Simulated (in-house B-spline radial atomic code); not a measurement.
**Ra⁵⁺: excited configurations**

Aim: the energies of several excited configurations of Ra⁵⁺ above a reference configuration, each from its own self-consistent run.

Method: scalar-relativistic (spin-free one-electron X2C) B97-1, spin-polarised, spherical density, exact exchange averaged over the configuration, Fermi nucleus, basis-set limit. Code: in-house B-spline radial atomic code version 1.

## (1) What is computed

| Quantity | Value |
| --- | --- |
| element | radium (Z = 88) |
| charge | +5 |
| electrons | 83 |
| configuration | [Xe] 4f14 5d10 6s2 6p3 |
| Hamiltonian | scalar-relativistic (X2C) |
| nucleus | Fermi, rms radius 5.721 fm |

Outer shells as boxes (Hund's rule):

[Xe] 4f14 5d10 6s2 6p3
```
[Xe] core
4f [↑↓][↑↓][↑↓][↑↓][↑↓][↑↓][↑↓]
5d [↑↓][↑↓][↑↓][↑↓][↑↓]
6s [↑↓]
6p [↑ ][↑ ][↑ ]
```

Where spins are not typed, each open shell is filled with up spins first.

The run's settings:

```ini
Z = 88
electrons = 83.0
configuration = [Xe] 4f14 5d10 6s2 6p3
hamiltonian = x2c
method = b97_1
spin_polarised = True
nucleus = fermi
rms_radius = 5.7211
mass_number = 226
atomic_mass = 226.025408186
speed_of_light = 137.035999084
exact_exchange = averaged over the configuration
```

From the earlier run of the reference: total energy -24975.964776 hartree. Levels, eight at most:

| orbital | occupation | energy (eV) | <r> (bohr) |
| --- | --- | --- | --- |
| 5s down | 1 | -298.54 | 0.7332 |
| 5p up | 3 | -216.68 | 0.8225 |
| 5p down | 3 | -216.24 | 0.8223 |
| 5d up | 5 | -122.33 | 0.9908 |
| 5d down | 5 | -121.74 | 0.9839 |
| 6s up | 1 | -85.319 | 1.608 |
| 6s down | 1 | -81.675 | 1.608 |
| 6p up | 3 | -63.890 | 1.873 |

## (2) [Kr] 4d10 4f14 5s2 5p5 5d10 6s2 6p3 7f1

Settings: those of step 1 with these lines changed.

```diff
@@ -2,3 +2,3 @@
 electrons = 83.0
-configuration = [Xe] 4f14 5d10 6s2 6p3
+configuration = [Kr] 4d10 4f14 5s2 5p5 5d10 6s2 6p3 7f1
 hamiltonian = x2c
```

Launch:

```
$ python run_scf.py task.json out
```

One command runs all members of the session, one after another, from task.json.

From the run's result record (rounded, not every field):

```text
{
  "status": "converged",
  "iterations": 10,
  "energy [hartree]": {"total": -24968.3804587, "kinetic": 29919.2670979, "nuclear": -63683.4459772, "coulomb": 9240.63056779, "exact_exchange": -91.8615584312, "xc": -352.970588752},
  "orbitals [hartree, bohr; first row names the columns]": [
    ["name", "occ", "eps", "<r>"],
    ["1s up", 1.0, -3819.7455, 0.01365],
    ["1s down", 1.0, -3819.729, 0.01365],
    ["2s up", 1.0, -705.37417, 0.060224],
    ["2s down", 1.0, -705.36528, 0.060224],
    ["2p up", 3.0, -598.95901, 0.055623],
    ["2p down", 3.0, -598.94368, 0.055624],
    ["3s up", 1.0, -177.62599, 0.15718],
    ["3s down", 1.0, -177.61321, 0.15718],
    ["3p up", 3.0, -147.4796, 0.15999],
    ["3p down", 3.0, -147.46375, 0.16],
    ["3d up", 5.0, -117.67751, 0.14623],
    ["3d down", 5.0, -117.66606, 0.14623],
    ["4s up", 1.0, -45.881381, 0.34376],
    ["4s down", 1.0, -45.859361, 0.34377],
    ["4p up", 3.0, -35.914116, 0.36712],
    ["4p down", 3.0, -35.889722, 0.36718],
    ["4d up", 5.0, -24.735718, 0.38396],
    ["4d down", 5.0, -24.715257, 0.38377],
    ["4f up", 7.0, -12.878169, 0.38716],
    ["4f down", 7.0, -12.857802, 0.38677],
    ["5s up", 1.0, -11.668406, 0.72928],
    ["5s down", 1.0, -11.559411, 0.72965],
    ["5p up", 3.0, -8.6112904, 0.81558],
    ["5p down", 2.0, -8.5340145, 0.81623],
    ["5d up", 5.0, -5.0842445, 0.97095],
    ["5d down", 5.0, -5.0076877, 0.96832],
    ["6s up", 1.0, -3.5318356, 1.558],
    ["6s down", 1.0, -3.3813384, 1.5599],
    ["6p up", 3.0, -2.6853466, 1.7958],
    ["7f up", 1.0, -0.61027402, 6.0613]
  ],
  "sum_r [bohr^k]": {"-1": 758.6279, "1": 45.16578, "2": 78.957},
  "energy_minus_base [hartree]": 7.58431691
}
```

Run time: 0.66 s. Hardware: 1 thread, shared host.

energy_minus_base is the energy less that of the reference run.

## (3) Configuration [Kr] 4d10 4f14 5s2 5p5 5d10 6s2 6p4

Settings: those of step 2 with these lines changed.

```diff
@@ -2,3 +2,3 @@
 electrons = 83.0
-configuration = [Kr] 4d10 4f14 5s2 5p5 5d10 6s2 6p3 7f1
+configuration = [Kr] 4d10 4f14 5s2 5p5 5d10 6s2 6p4
 hamiltonian = x2c
```

From the record:

```text
{
  "status": "converged",
  "iterations": 10,
  "energy [hartree]": {"total": -24970.2359651, "kinetic": 29921.2498845, "nuclear": -63713.6931267, "coulomb": 9267.33176809, "exact_exchange": -91.8886796623, "xc": -353.235811279},
  "orbitals [hartree, bohr; first row names the columns]": [
    ["name", "occ", "eps", "<r>"],
    ["1s up", 1.0, -3819.4011, 0.01365],
    ["1s down", 1.0, -3819.387, 0.01365],
    ["2s up", 1.0, -705.0381, 0.060224],
    ["2s down", 1.0, -705.03033, 0.060224],
    ["2p up", 3.0, -598.62198, 0.055623],
    ["2p down", 3.0, -598.60867, 0.055624],
    ["3s up", 1.0, -177.2944, 0.15718],
    ["3s down", 1.0, -177.28367, 0.15718],
    ["3p up", 3.0, -147.14787, 0.15999],
    ["3p down", 3.0, -147.1345, 0.16],
    ["3d up", 5.0, -117.34584, 0.14623],
    ["3d down", 5.0, -117.33618, 0.14623],
    ["4s up", 1.0, -45.551797, 0.34377],
    ["4s down", 1.0, -45.532798, 0.34378],
    ["4p up", 3.0, -35.584799, 0.36713],
    ["4p down", 3.0, -35.563722, 0.36719],
    ["4d up", 5.0, -24.406764, 0.38398],
    ["4d down", 5.0, -24.389103, 0.38381],
    ["4f up", 7.0, -12.549504, 0.38721],
    ["4f down", 7.0, -12.532043, 0.38685],
    ["5s up", 1.0, -11.344496, 0.72954],
    ["5s down", 1.0, -11.24413, 0.72983],
    ["5p up", 3.0, -8.2895566, 0.81605],
    ["5p down", 2.0, -8.2209132, 0.81666],
    ["5d up", 5.0, -4.7668191, 0.97288],
    ["5d down", 5.0, -4.7014775, 0.97236],
    ["6s up", 1.0, -3.2435768, 1.5762],
    ["6s down", 1.0, -3.1397547, 1.5753],
    ["6p up", 3.0, -2.4216756, 1.8333],
    ["6p down", 1.0, -2.3435098, 1.8549]
  ],
  "sum_r [bohr^k]": {"-1": 758.971, "1": 41.13937, "2": 42.08883},
  "energy_minus_base [hartree]": 5.72881058
}
```

Run time: 0.63 s. Hardware: 1 thread, shared host.

## (4) Run with [Xe] 4f14 5d10 6s2 6p2 7f1

Settings: those of step 3 with these lines changed.

```diff
@@ -2,3 +2,3 @@
 electrons = 83.0
-configuration = [Kr] 4d10 4f14 5s2 5p5 5d10 6s2 6p4
+configuration = [Xe] 4f14 5d10 6s2 6p2 7f1
 hamiltonian = x2c
```

From the record:

```text
{
  "status": "converged",
  "iterations": 10,
  "energy [hartree]": {"total": -24974.0944571, "kinetic": 29925.7522225, "nuclear": -63725.3808037, "coulomb": 9271.14299786, "exact_exchange": -92.1344264737, "xc": -353.474447283},
  "orbitals [hartree, bohr; first row names the columns]": [
    ["name", "occ", "eps", "<r>"],
    ["1s up", 1.0, -3819.2666, 0.01365],
    ["1s down", 1.0, -3819.2627, 0.01365],
    ["2s up", 1.0, -704.93154, 0.060225],
    ["2s down", 1.0, -704.92972, 0.060225],
    ["2p up", 3.0, -598.51191, 0.055624],
    ["2p down", 3.0, -598.50852, 0.055624],
    ["3s up", 1.0, -177.20038, 0.15718],
    ["3s down", 1.0, -177.19721, 0.15718],
    ["3p up", 3.0, -147.05323, 0.16],
    ["3p down", 3.0, -147.04932, 0.16],
    ["3d up", 5.0, -117.25169, 0.14623],
    ["3d down", 5.0, -117.24894, 0.14623],
    ["4s up", 1.0, -45.467717, 0.34381],
    ["4s down", 1.0, -45.462812, 0.34381],
    ["4p up", 3.0, -35.502146, 0.3672],
    ["4p down", 3.0, -35.496706, 0.3672],
    ["4d up", 5.0, -24.326141, 0.3841],
    ["4d down", 5.0, -24.321645, 0.38407],
    ["5s up", 1.0, -11.309144, 0.73274],
    ["5s down", 1.0, -11.29567, 0.73295],
    ["5p up", 3.0, -8.2816857, 0.82228],
    ["5p down", 3.0, -8.2686386, 0.82183],
    ["4f up", 7.0, -12.47084, 0.38757],
    ["4f down", 7.0, -12.466315, 0.38752],
    ["5d up", 5.0, -4.8089404, 0.98643],
    ["5d down", 5.0, -4.791252, 0.98174],
    ["6s up", 1.0, -3.3799672, 1.5847],
    ["6s down", 1.0, -3.2859047, 1.5853],
    ["6p up", 2.0, -2.5769814, 1.8357],
    ["7f up", 1.0, -0.59736817, 6.2017]
  ],
  "sum_r [bohr^k]": {"-1": 759.1024, "1": 44.65738, "2": 79.0662},
  "energy_minus_base [hartree]": 1.87031851
}
```

Run time: 0.67 s. Hardware: 1 thread, shared host.

## (5) [Kr] 4d9 4f14 5s2 5p6 5d10 6s2 6p4

Settings: those of step 4 with these lines changed.

```diff
@@ -2,3 +2,3 @@
 electrons = 83.0
-configuration = [Xe] 4f14 5d10 6s2 6p2 7f1
+configuration = [Kr] 4d9 4f14 5s2 5p6 5d10 6s2 6p4
 hamiltonian = x2c
```

From the record:

```text
{
  "status": "converged",
  "iterations": 10,
  "energy [hartree]": {"total": -24954.0280739, "kinetic": 29907.1354267, "nuclear": -63644.410541, "coulomb": 9226.9883332, "exact_exchange": -91.4147419917, "xc": -352.326550809},
  "orbitals [hartree, bohr; first row names the columns]": [
    ["name", "occ", "eps", "<r>"],
    ["1s up", 1.0, -3820.215, 0.01365],
    ["1s down", 1.0, -3820.21, 0.01365],
    ["2s up", 1.0, -705.91897, 0.060222],
    ["2s down", 1.0, -705.87248, 0.060221],
    ["2p up", 3.0, -599.50105, 0.055622],
    ["2p down", 3.0, -599.45654, 0.05562],
    ["3s up", 1.0, -178.0337, 0.15715],
    ["3s down", 1.0, -178.00751, 0.15714],
    ["3p up", 3.0, -147.88587, 0.15995],
    ["3p down", 3.0, -147.85642, 0.15994],
    ["3d up", 5.0, -118.1124, 0.14616],
    ["3d down", 5.0, -118.06673, 0.1462],
    ["4s up", 1.0, -46.146345, 0.34298],
    ["4s down", 1.0, -46.04195, 0.34301],
    ["4p up", 3.0, -36.14699, 0.36591],
    ["4p down", 3.0, -36.033415, 0.36601],
    ["4d up", 5.0, -24.947192, 0.38189],
    ["4d down", 4.0, -24.865675, 0.3825],
    ["4f up", 7.0, -13.078937, 0.383],
    ["4f down", 7.0, -12.998387, 0.38321],
    ["5s up", 1.0, -11.48375, 0.72397],
    ["5s down", 1.0, -11.45286, 0.72488],
    ["5p up", 3.0, -8.3862753, 0.80921],
    ["5p down", 3.0, -8.3615254, 0.81002],
    ["5d up", 5.0, -4.8210592, 0.96293],
    ["5d down", 5.0, -4.796892, 0.95961],
    ["6s up", 1.0, -3.2575801, 1.5695],
    ["6s down", 1.0, -3.1580608, 1.5665],
    ["6p up", 3.0, -2.432258, 1.8252],
    ["6p down", 1.0, -2.3572423, 1.8439]
  ],
  "sum_r [bohr^k]": {"-1": 758.1865, "1": 41.27654, "2": 42.05635},
  "energy_minus_base [hartree]": 21.9367018
}
```

Wall time 0.63 s (1 thread, shared host).

## (6) [Xe] 4f14 5d10 6s2 6p2 7d1

Settings: those of step 5 with these lines changed.

```diff
@@ -2,3 +2,3 @@
 electrons = 83.0
-configuration = [Kr] 4d9 4f14 5s2 5p6 5d10 6s2 6p4
+configuration = [Xe] 4f14 5d10 6s2 6p2 7d1
 hamiltonian = x2c
```

From the record:

```text
{
  "status": "converged",
  "iterations": 10,
  "energy [hartree]": {"total": -24974.3989576, "kinetic": 29926.0490981, "nuclear": -63730.6447519, "coulomb": 9275.84123998, "exact_exchange": -92.1375256192, "xc": -353.507018118},
  "orbitals [hartree, bohr; first row names the columns]": [
    ["name", "occ", "eps", "<r>"],
    ["1s up", 1.0, -3819.2067, 0.01365],
    ["1s down", 1.0, -3819.2028, 0.01365],
    ["2s up", 1.0, -704.87243, 0.060225],
    ["2s down", 1.0, -704.8702, 0.060225],
    ["2p up", 3.0, -598.45267, 0.055624],
    ["2p down", 3.0, -598.44891, 0.055624],
    ["3s up", 1.0, -177.14311, 0.15718],
    ["3s down", 1.0, -177.14012, 0.15718],
    ["3p up", 3.0, -146.99595, 0.16],
    ["3p down", 3.0, -146.99222, 0.16],
    ["3d up", 5.0, -117.1943, 0.14623],
    ["3d down", 5.0, -117.19154, 0.14623],
    ["4s up", 1.0, -45.410856, 0.34381],
    ["4s down", 1.0, -45.405823, 0.34381],
    ["4p up", 3.0, -35.445306, 0.3672],
    ["4p down", 3.0, -35.439708, 0.3672],
    ["4d up", 5.0, -24.269397, 0.3841],
    ["4d down", 5.0, -24.264643, 0.38407],
    ["5s up", 1.0, -11.253202, 0.73271],
    ["5s down", 1.0, -11.239603, 0.73297],
    ["5p up", 3.0, -8.2254535, 0.82222],
    ["5p down", 3.0, -8.2127693, 0.82184],
    ["4f up", 7.0, -12.41407, 0.38758],
    ["4f down", 7.0, -12.409563, 0.38752],
    ["5d up", 5.0, -4.752356, 0.98655],
    ["5d down", 5.0, -4.7354315, 0.98172],
    ["6s up", 1.0, -3.3270219, 1.5856],
    ["6s down", 1.0, -3.2298256, 1.5851],
    ["6p up", 2.0, -2.5254016, 1.8355],
    ["7d up", 1.0, -0.88611043, 4.489]
  ],
  "sum_r [bohr^k]": {"-1": 759.1622, "1": 42.94542, "2": 57.96671},
  "energy_minus_base [hartree]": 1.56581809
}
```

It took 0.72 s on 1 thread, shared host.

Radial density 4πr²n(r) and outer radial functions P(r) = rR(r):

```
r (bohr)      4πr²n    6p up    7d up
 0.00192      58.53   0.0071   0.0000
 0.00308      88.30   0.0142   0.0001
 0.00496      118.6   0.0281   0.0004
 0.00796      132.9   0.0536   0.0012
  0.0128      120.2   0.0957   0.0039
  0.0206      111.5   0.1479   0.0120
  0.0330      152.0   0.1689   0.0323
  0.0531      163.1   0.0729   0.0708
  0.0853      134.8  -0.1516   0.1052
   0.137      158.8  -0.1950   0.0558
   0.220      95.86   0.1954  -0.1015
   0.354      107.8   0.2153  -0.1133
   0.568      40.81  -0.4263   0.1518
   0.913      25.78  -0.1244   0.1726
    1.47      7.498   0.8164  -0.2582
    2.36      1.345   0.6308  -0.2184
    3.79     0.2729   0.0968   0.5014
    6.09     0.1353   0.0019   0.3678
    9.78  0.0006100   0.0000   0.0247
    15.7  1.224e-09   0.0000   0.0000
```

On the record's full grid the radial density has clear maxima near r = 0.0080, 0.042, 0.14, 0.28, 4.8 bohr.

## (7) Run with [Kr] 4d9 4f14 5s2 5p6 5d10 6s2 6p3 6d1

Settings: those of step 6 with these lines changed.

```diff
@@ -2,3 +2,3 @@
 electrons = 83.0
-configuration = [Xe] 4f14 5d10 6s2 6p2 7d1
+configuration = [Kr] 4d9 4f14 5s2 5p6 5d10 6s2 6p3 6d1
 hamiltonian = x2c
```

From the record:

```text
{
  "status": "converged",
  "iterations": 10,
  "energy [hartree]": {"total": -24953.2306651, "kinetic": 29906.1135032, "nuclear": -63635.389339, "coulomb": 9219.73912503, "exact_exchange": -91.4217130274, "xc": -352.272241442},
  "orbitals [hartree, bohr; first row names the columns]": [
    ["name", "occ", "eps", "<r>"],
    ["1s up", 1.0, -3820.3164, 0.01365],
    ["1s down", 1.0, -3820.3094, 0.01365],
    ["2s up", 1.0, -706.01164, 0.060222],
    ["2s down", 1.0, -705.96283, 0.060221],
    ["2p up", 3.0, -599.59449, 0.055622],
    ["2p down", 3.0, -599.54696, 0.05562],
    ["3s up", 1.0, -178.12511, 0.15715],
    ["3s down", 1.0, -178.09682, 0.15714],
    ["3p up", 3.0, -147.97746, 0.15995],
    ["3p down", 3.0, -147.94547, 0.15994],
    ["3d up", 5.0, -118.20373, 0.14616],
    ["3d down", 5.0, -118.15562, 0.1462],
    ["4s up", 1.0, -46.238073, 0.34298],
    ["4s down", 1.0, -46.130007, 0.34301],
    ["4p up", 3.0, -36.238691, 0.36591],
    ["4p down", 3.0, -36.121159, 0.36601],
    ["4d up", 5.0, -25.039041, 0.38188],
    ["4d down", 4.0, -24.953652, 0.38248],
    ["4f up", 7.0, -13.170474, 0.383],
    ["4f down", 7.0, -13.086397, 0.38317],
    ["5s up", 1.0, -11.576273, 0.72381],
    ["5s down", 1.0, -11.534581, 0.72488],
    ["5p up", 3.0, -8.47768, 0.80888],
    ["5p down", 3.0, -8.4426401, 0.8096],
    ["5d up", 5.0, -4.9100707, 0.96212],
    ["5d down", 5.0, -4.8739748, 0.95672],
    ["6s up", 1.0, -3.3401727, 1.5664],
    ["6s down", 1.0, -3.1845723, 1.561],
    ["6p up", 3.0, -2.5122838, 1.8154],
    ["6d up", 1.0, -1.5968968, 2.3274]
  ],
  "sum_r [bohr^k]": {"-1": 758.0842, "1": 41.70096, "2": 44.11086},
  "energy_minus_base [hartree]": 22.7341105
}
```

It took 0.68 s on 1 thread, shared host.

## (8) Energies above the reference

| net move | configuration | 2|M_S|+1 | energy above the reference (eV) | largest <r> (bohr) |
| --- | --- | --- | --- | --- |
| 6p → 7d | [Xe] 4f14 5d10 6s2 6p2 7d1 | 4 | 42.608 | 4.49 |
| 6p → 7f | [Xe] 4f14 5d10 6s2 6p2 7f1 | 4 | 50.894 | 6.20 |
| 5p → 6p | [Kr] 4d10 4f14 5s2 5p5 5d10 6s2 6p4 | 4 | 155.89 | 1.85 |
| 5p → 7f | [Kr] 4d10 4f14 5s2 5p5 5d10 6s2 6p3 7f1 | 6 | 206.38 | 6.06 |
| 4d → 6p | [Kr] 4d9 4f14 5s2 5p6 5d10 6s2 6p4 | 4 | 596.93 | 1.84 |
| 4d → 6d | [Kr] 4d9 4f14 5s2 5p6 5d10 6s2 6p3 6d1 | 6 | 618.63 | 2.33 |

**Reading.** The lowest of them is 6p → 7d at 42.608 eV and the highest 4d → 6d at 618.63 eV. 4 of them lie more than 60 % above minus the reference's highest level (63.890 eV), in the range where a state can decay by emitting an electron. Two partly filled shells share a symmetry and can mix in the average, which may lower the energy, for: 5p → 6p. The reference has 2|M_S|+1 = 4; 2 of the configurations differ from it in spin. These are spherical averages at the typed spins, not spectroscopic levels.
